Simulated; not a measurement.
# SnS: how the settings move a single-point run

How sensitive is a single-point run of SnS to its settings? A reference run comes first, then two runs with altered input. The cell is built on a prototype (rocksalt) and needn't be the phase found in nature.

Method: reference: DFT, HSE06, plane waves, PAW.

4 further runs of the same task are left out: 1 for a known fault of the program, 3 that didn't finish.

## (1) The starting structure

Symmetry: Fm-3m, No. 225, cubic system. Conventional cell: a = 5.807 Å, b = 5.807 Å, c = 5.807 Å, α = 90.00°, β = 90.00°, γ = 90.00°. Sn (site symmetry m-3m) has 6 S at 2.90 Å as nearest neighbours. Around S (site symmetry m-3m) lie 6 Sn at 2.90 Å.

Structure file:

```cif
data_structure
_symmetry_space_group_name_H-M 'P 1'
_symmetry_Int_Tables_number 1
_cell_length_a 4.1063
_cell_length_b 4.1063
_cell_length_c 4.1063
_cell_angle_alpha 60.000
_cell_angle_beta 60.000
_cell_angle_gamma 60.000
_cell_volume 48.96
loop_
_atom_site_label
_atom_site_type_symbol
_atom_site_fract_x
_atom_site_fract_y
_atom_site_fract_z
_atom_site_occupancy
Sn1 Sn 0.00000 0.00000 0.00000 1
S1 S 0.50000 0.50000 0.50000 1
```

## (2) Reference

File input.yaml:

```yaml
crystal:
  lattice:
    - [0.0, 2.9035652039, 2.9035652039]
    - [2.9035652039, 0.0, 2.9035652039]
    - [2.9035652039, 2.9035652039, 0.0]
  atoms:
    - { symbol: Sn, position: [0.0, 0.0, 0.0] }
    - { symbol: S, position: [0.5, 0.5, 0.5] }
kpoints:
  mp_grid: { grid: [4, 4, 4] }
hamiltonian:
  xc: hse06
scf:
  occupations: { method: fixed }
  n_extra_bands: 4
output:
  forces: true
  stress: true
  eigenvalues: true
```

Launch:

```bash
> dft run input.yaml --threads 4 --pin off --max-ram 3686MiB --backend cpu --events-out ev --progress --plain --runs-dir out
```

Log, cut to the lines that bear on the results:

```text
Warning: output.stress: scf.convergence.dr2_threshold = 1e-7 eV (the SCF's general default) is looser than the 2e-10 eV advised for a printed stress (1e-10 eV for each atom of the cell: 2). What an SCF threshold leaves in a stress goes as its square root, and in the free energy as the [...]
Warning: output.stress: scf.exx.energy_threshold = 1e-6 eV is looser than the 2e-8 eV advised for a stress under a hybrid functional (1e-8 eV for each atom of the cell: 2). Every SCF of the exchange loop can meet its threshold on dr2 while the loop round them stops early: no threshold on [...]
Warning: RAYON_NUM_THREADS=4 ignored (pool sized by the plan → 4); use --threads N
scf.n_extra_bands = 4 over 10 filled bands (N_el = 20.0): the run solves 14 bands
[...]
Pseudopotentials: kind: paw
Pseudopotential: Sn, paw, valence charge 14, recommended cutoff 420 eV (normal), Sn.paw
Pseudopotential: S, paw, valence charge 6, recommended cutoff 420 eV (normal), S.paw
Functional definition: HSE06
[...]
davidson cushion auto → on  (no smearing: the cushion is to keep the highest requested band from converging to the state above it; pin scf.eigensolver.cushion to override)
Crystal: 2 atoms, lattice volume = 48.958 Å³
Basis set: ecut = 420 eV, 941 PW (Γ), exchange–correlation on 60×60×60 points (8 copies of the dense FFT grid, shifted against one another)
Bands: 14, of which v1, the nominal top of the filled ones, is band 10 counted from 1 (9 counted from 0)
Symmetry: 48 space group operations
Space group: Fm-3m (ITA 225), of the structure as read, at distance tolerance 3.7e-5 Å
k-points: 8 of 64
[...]
SCF iter   1: F=—  HF=-6927.138730 eV  |F-HF|=—  |Δ(HF+E_count)|=         —  Δρ=3.35e-3  dr2=8.58e-3  ethr=1.77e-3  ⟨swp⟩=9.5  Hψ=532  notcnv=0
[...]
SCF 1 stopped early in 4 iterations: F = -6927.137478 eV  dr2 = 1.14e-5
[...]
Frozen-core exchange: fock
[...]
SCF 2 stopped early in 6 iterations: F = -6931.599207 eV  dr2 = 1.27e-6
hybrid outer 1: dexx = +4.264e-3 eV, tail = 4.07e-5 eV
[...]
Frozen-core exchange: fock
[...]
SCF iter   4: F=-6931.599007 eV  HF=-6931.599007 eV  |F-HF|=1.32e-10  |Δ(HF+E_count)|=   1.49e-9  Δρ=1.00e-6  dr2=5.17e-10  ethr=6.89e-11  ⟨swp⟩=3.4  Hψ=278  notcnv=0
[...]
hybrid outer 2: dexx = +2.738e-7 eV, tail = 5.74e-9 eV, Δε = 3.95e-3 eV (about 9.51e-5 eV left of the loop's levels)
hybrid SCF converged: 2 outer / 10 inner (+4 warm-up), last move |dexx| = 2.74e-7 eV, tail = 5.74e-9 eV
Stability not checked: this state was not tested for a lower state beside it, because the functional holds exact exchange (a hybrid, or Hartree-Fock), whose exchange loop this test does not read (fock_operator; see scf.lower_state_search)
Free energy (F): -6931.599007 eV
Frozen-core exchange: fock
[...]
E sigma→0 (E₀):  -6931.599007 eV
Fermi energy:    8.664400 eV
[...]
--- Forces (eV/Å), atoms counted from 1 ---
  atom   1  Sn    -0.00000000    -0.00000000     0.00000000
  atom   2  S      0.00000000    -0.00000000     0.00000000
[...]
--- Stress (GPa, compression-positive) ---
       -1.849241       0.000000       0.000000
       -0.000000      -1.849241       0.000000
       -0.000000       0.000000      -1.849241
  P = ⅓ Tr σ = -1.8492 GPa (-18.492 kbar)
--- Band table (eV; the first three rows and the last of 8) ---
  k-point 0: bands = ["-15.5270", "-15.5270", "-15.5226", "-15.5226", "-15.5226", "-7.3066", "3.1804", "5.3304", "5.3304", "5.3304", "13.9830", "13.9830", "13.9830", "14.9594"]
[...]
```

It took 20 s on 4 threads of an x86-64 CPU, shared host; peak memory 0.67 GiB.

## (3) Changing settings: singularity regularized

input.yaml, as its differences from that of step 2:

```diff
@@ -15,2 +15,3 @@
   n_extra_bands: 4
+  exx: { singularity: regularized }
 output:
```

Launch:

```bash
> dft run input.yaml --threads 4 --pin off --max-ram 3686MiB --backend cpu --events-out ev --progress --plain --runs-dir out
```

Log, cut to the lines that bear on the results:

```text
Warning: output.stress: scf.convergence.dr2_threshold = 1e-7 eV (the SCF's general default) is looser than the 2e-10 eV advised for a printed stress (1e-10 eV for each atom of the cell: 2). What an SCF threshold leaves in a stress goes as its square root, and in the free energy as the [...]
Warning: output.stress: scf.exx.energy_threshold = 1e-6 eV is looser than the 2e-8 eV advised for a stress under a hybrid functional (1e-8 eV for each atom of the cell: 2). Every SCF of the exchange loop can meet its threshold on dr2 while the loop round them stops early: no threshold on [...]
Warning: RAYON_NUM_THREADS=4 ignored (pool sized by the plan → 4); use --threads N
scf.n_extra_bands = 4 over 10 filled bands (N_el = 20.0): the run solves 14 bands
[...]
Pseudopotentials: kind: paw
Pseudopotential: Sn, paw, valence charge 14, recommended cutoff 420 eV (normal), Sn.paw
Pseudopotential: S, paw, valence charge 6, recommended cutoff 420 eV (normal), S.paw
Functional definition: HSE06
[...]
davidson cushion auto → on  (no smearing: the cushion is to keep the highest requested band from converging to the state above it; pin scf.eigensolver.cushion to override)
[...]
Frozen-core exchange: fock
[...]
SCF iter   4: F=-6931.598705 eV  HF=-6931.598705 eV  |F-HF|=1.33e-10  |Δ(HF+E_count)|=   1.38e-9  Δρ=1.06e-6  dr2=5.51e-10  ethr=7.03e-11  ⟨swp⟩=3.4  Hψ=277  notcnv=0
[...]
hybrid outer 2: dexx = +2.748e-7 eV, tail = 5.86e-9 eV, Δε = 3.99e-3 eV (about 9.69e-5 eV left of the loop's levels)
hybrid SCF converged: 2 outer / 10 inner (+4 warm-up), last move |dexx| = 2.75e-7 eV, tail = 5.86e-9 eV
Stability not checked: this state was not tested for a lower state beside it, because the functional holds exact exchange (a hybrid, or Hartree-Fock), whose exchange loop this test does not read (fock_operator; see scf.lower_state_search)
Free energy (F): -6931.598705 eV
Frozen-core exchange: fock
[...]
E sigma→0 (E₀):  -6931.598705 eV
Fermi energy:    8.663269 eV
[...]
--- Forces (eV/Å), atoms counted from 1 ---
  atom   1  Sn    -0.00000000    -0.00000000     0.00000000
  atom   2  S      0.00000000    -0.00000000     0.00000000
[...]
--- Stress (GPa, compression-positive) ---
       -1.853620       0.000000       0.000000
        0.000000      -1.853620       0.000000
        0.000000       0.000000      -1.853620
  P = ⅓ Tr σ = -1.8536 GPa (-18.536 kbar)
--- Band table (eV; the first three rows and the last of 8) ---
  k-point 0: bands = ["-15.5261", "-15.5261", "-15.5217", "-15.5217", "-15.5217", "-7.3067", "3.1807", "5.3303", "5.3303", "5.3303", "13.9830", "13.9830", "13.9830", "14.9593"]
[...]
```

Wall time 14 s (4 threads of an x86-64 CPU, shared host); peak memory 0.68 GiB.

The run with the changed singularity converges; its total energy is not set against the reference here.

## (4) Changed: exchange pbe, correlation pbe, coeff 0.75, omega 0.2078

input.yaml, as its differences from that of step 2:

```diff
@@ -11,3 +11,6 @@
 hamiltonian:
-  xc: hse06
+  xc:
+    exchange: pbe
+    correlation: pbe
+    exx: { coeff: 0.75, omega: 0.2078 }
 scf:
```

Launch:

```bash
> dft run input.yaml --threads 4 --pin off --max-ram 3686MiB --backend cpu --events-out ev --progress --plain --runs-dir out
```

Log, cut to the lines that bear on the results:

```text
Warning: output.stress: scf.convergence.dr2_threshold = 1e-7 eV (the SCF's general default) is looser than the 2e-10 eV advised for a printed stress (1e-10 eV for each atom of the cell: 2). What an SCF threshold leaves in a stress goes as its square root, and in the free energy as the [...]
Warning: output.stress: scf.exx.energy_threshold = 1e-6 eV is looser than the 2e-8 eV advised for a stress under a hybrid functional (1e-8 eV for each atom of the cell: 2). Every SCF of the exchange loop can meet its threshold on dr2 while the loop round them stops early: no threshold on [...]
Warning: RAYON_NUM_THREADS=4 ignored (pool sized by the plan → 4); use --threads N
scf.n_extra_bands = 4 over 10 filled bands (N_el = 20.0): the run solves 14 bands
[...]
Pseudopotentials: kind: paw
Pseudopotential: Sn, paw, valence charge 14, recommended cutoff 420 eV (normal), Sn.paw
Pseudopotential: S, paw, valence charge 6, recommended cutoff 420 eV (normal), S.paw
Functional definition: unnamed
[...]
davidson cushion auto → on  (no smearing: the cushion is to keep the highest requested band from converging to the state above it; pin scf.eigensolver.cushion to override)
[...]
Frozen-core exchange: fock
[...]
SCF iter   4: F=-6940.790556 eV  HF=-6940.790556 eV  |F-HF|=2.50e-9  |Δ(HF+E_count)|=  4.88e-10  Δρ=2.27e-6  dr2=3.30e-9  ethr=5.40e-11  ⟨swp⟩=2.4  Hψ=262  notcnv=0
[...]
hybrid outer 2: dexx = +4.334e-7 eV, tail = 3.00e-8 eV, Δε = 1.03e-3 eV (about 8.97e-5 eV left of the loop's levels)
hybrid SCF converged: 2 outer / 10 inner (+0 warm-up), last move |dexx| = 4.33e-7 eV, tail = 3.00e-8 eV
Stability not checked: this state was not tested for a lower state beside it, because the functional holds exact exchange (a hybrid, or Hartree-Fock), whose exchange loop this test does not read (fock_operator; see scf.lower_state_search)
Free energy (F): -6940.790556 eV
Frozen-core exchange: fock
[...]
E sigma→0 (E₀):  -6940.790556 eV
Fermi energy:    8.863232 eV
[...]
--- Forces (eV/Å), atoms counted from 1 ---
  atom   1  Sn     0.00000000    -0.00000000     0.00000000
  atom   2  S      0.00000000    -0.00000000    -0.00000000
[...]
--- Stress (GPa, compression-positive) ---
       -1.008354       0.000000       0.000000
        0.000000      -1.008354      -0.000000
        0.000000       0.000000      -1.008354
  P = ⅓ Tr σ = -1.0084 GPa (-10.084 kbar)
--- Band table (eV; the first three rows and the last of 8) ---
  k-point 0: bands = ["-20.3838", "-20.3838", "-20.3582", "-20.3582", "-20.3582", "-10.9300", "2.2163", "4.0438", "4.0438", "4.0438", "15.2058", "15.2058", "15.2058", "15.8533"]
[...]
```

It took 28 s on 4 threads of an x86-64 CPU, shared host; peak memory 0.67 GiB.

A change of functional puts the total energy on another scale; the pressure goes from -1.8 to -1.0 GPa and the gap on the mesh goes from 0.51 to 0.35 eV. At this fixed cell a higher pressure means that this functional prefers a larger volume than the reference. Cost: 27 SCF cycles against 14, 28 s against 20 s.

## (5) All runs together

| run | ending | energy change | pressure (GPa) | gap (eV) | force (eV/Å) | cycles | time |
| --- | --- | --- | --- | --- | --- | --- | --- |
| reference | converged | - | -1.8 | 0.51 | 0.00 | 14 | 20 s |
| 1: singularity regularized | converged | - | -1.9 | 0.52 | 0.00 | 14 | 14 s |
| 2: exchange pbe, correlation pbe, coeff 0.75, omega 0.2078 | converged | not comparable | -1.0 | 0.35 | 0.00 | 27 | 28 s |

Residual by cycle in the longest SCF loop of each run; runs are numbered as in the table. The quantity is the density residual dr2, in eV.

| cycle | reference | run 1 | run 2 |
| --- | --- | --- | --- |
| 1 | 0.00894 | 0.009 | 0.0498 |
| 2 | 0.00163 | 0.00164 | 0.0283 |
| 3 | 7.3e-4 | 7.2e-4 | 0.0101 |
| 4 | 2.3e-5 | 2.3e-5 | 0.00115 |
| 5 | 6.2e-6 | 6.1e-6 | 2.7e-4 |
| 6 | 1.3e-6 | 1.3e-6 | 5.6e-5 |

**Reading.** Of the variants the dearest is «exchange pbe, correlation pbe, coeff 0.75, omega 0.2078» (28 s), the cheapest «singularity regularized» (14 s), on a shared host.
